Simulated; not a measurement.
**HSE06/def2-SVPD run of C2H4O (oxirane)**

Aim: the electronic atomisation energy of C2H4O (oxirane) at HSE06/def2-SVPD, from 4 runs. 

The results are computed with an electronic-structure code.

**1. The structure to begin with**

C2H4O: 7 atoms, total charge 0, spin state singlet. As SMILES, `C1CO1`. Geometry: relaxed at PBE0-D4/def2-TZVP.

Bond lengths: C1–C2 1.458 Å, C1–O3 1.416 Å, C2–O3 1.416 Å, C1–H4 1.087 Å, C1–H5 1.087 Å, C2–H6 1.087 Å, C2–H7 1.087 Å. Some angles: C1–C2–O3 59.0°, C2–C1–O3 59.0°, C1–O3–C2 62.0°, C1–C2–H6 119.5°, C1–C2–H7 119.5°, O3–C2–H6 115.3°, O3–C2–H7 115.3°, C2–C1–H4 119.5°, C2–C1–H5 119.5°, O3–C1–H4 115.3°.

**2. A single-point energy at HSE06/def2-SVPD**

Input file in.yaml:

```yaml
crystal:
  periodic: [false, false, false]
  atoms:
    - {symbol: C, position_ang: [-0.604500, -0.272900, -0.303700]}
    - {symbol: C, position_ang: [0.650000, 0.164200, 0.297000]}
    - {symbol: O, position_ang: [-0.339900, 1.100600, -0.086300]}
    - {symbol: H, position_ang: [-0.619200, -0.584700, -1.344900]}
    - {symbol: H, position_ang: [-1.378400, -0.703100, 0.326900]}
    - {symbol: H, position_ang: [0.797000, 0.054800, 1.368500]}
    - {symbol: H, position_ang: [1.556200, 0.173200, -0.303300]}
basis:
  gaussian: {orbitals: def2-SVPD}
hamiltonian: {xc: {name: HSE06}}
output: {orbitals: {seedname: orbitals}}
accuracy: high
```

Launch:

```console
$ dft run in.yaml --threads 1 --pin off --max-ram 3480MiB --events-out events.jsonl --progress --plain --runs-dir runs
```

What it wrote:

```text
Warning: RAYON_NUM_THREADS=1 ignored (pool sized by the plan → 1); use --threads N
Functional definition: HSE06
  name "HSE06"
  parameter a = 0.25
  parameter omega = 0.11/bohr
  exchange = pbe_x - a*pbe_x_sr(omega) + a*exact_x_sr(omega)
  correlation = pbe_c
1927 factors; integrals over basis functions are off by at most 3.1e-9 eV
115 factors; integrals over basis functions are off by at most 1.2e-9 eV
mean field evaluation 1: about -4173.6586 eV, gradient 3.8e1 eV
mean field evaluation 2: about -4171.0512 eV, gradient 5.3e1 eV
mean field evaluation 4: about -4176.9800 eV, gradient 2.5e0 eV
mean field evaluation 8: about -4176.9925 eV, gradient 1.8e-2 eV
mean field evaluation 16: about -4176.9925 eV, gradient 5.6e-7 eV
mean field -4176.99254972 eV, -153.5016449349 hartree, gradient 5.8e-8 eV, S^2 0.000000; 0 other end points of the search recorded, 0 dependent functions left out
reference -4176.99255331 eV, -153.5016450671 hartree; 12, 12 occupied and 83, 83 virtual orbitals, 1927 factors
Total energy: -4176.99255331 eV, -153.5016450671 hartree
```

Run time: 5.4 s. Hardware: 1 thread of Arm Neoverse V1, shared host; peak memory 0.26 GiB.

**3. The C atom at the same level**

Input file molecule.yaml:

```yaml
crystal:
  periodic: [false, false, false]
  atoms:
    - {symbol: C, position_ang: [0.000000, 0.000000, 0.000000]}
basis:
  gaussian:
    orbitals: def2-SVPD
magnetization:
  spin_polarized: true
  initial_magnetization: 2
hamiltonian:
  xc: {name: HSE06}
accuracy: high
```

Run the same way, it converges to -37.75909 Eh (log not shown).

**4. The H atom, same level**

Input file in.yaml:

```yaml
basis:
  gaussian:
    orbitals: def2-SVPD
crystal:
  periodic: [false, false, false]
  atoms:
    - symbol: H
      position_ang: [0.000000, 0.000000, 0.000000]
magnetization:
  spin_polarized: true
  initial_magnetization: 1
hamiltonian:
  xc: {name: HSE06}
accuracy: high
```

Run the same way, it converges to -0.50000 Eh (log not shown).

**5. The O atom, same level**

Input file run.yaml:

```yaml
crystal:
  periodic: [false, false, false]
  atoms:
    - {symbol: O, position_ang: [0.000000, 0.000000, 0.000000]}
basis:
  gaussian:
    orbitals: def2-SVPD
magnetization:
  spin_polarized: true
  initial_magnetization: 2
hamiltonian:
  xc: hse06
accuracy: high
```

Run the same way, it converges to -74.92859 Eh (log not shown).

**6. Results**

At HSE06/def2-SVPD:

```
                     quantity          value
       molecule: total energy  -153.50165 Eh
        molecule: HOMO energy       -7.60 eV
        molecule: LUMO energy        0.64 eV
      molecule: HOMO–LUMO gap        8.24 eV
         C atom: total energy   -37.75909 Eh
                 C atom: ⟨S²⟩          2.004
         H atom: total energy    -0.50000 Eh
                 H atom: ⟨S²⟩          0.750
         O atom: total energy   -74.92859 Eh
                 O atom: ⟨S²⟩          2.004
electronic atomisation energy      28.704 eV
```

What this shows: Taking the molecule apart into free atoms costs 28.70 eV (2770 kJ/mol), before zero-point energy and without spin-orbit coupling.
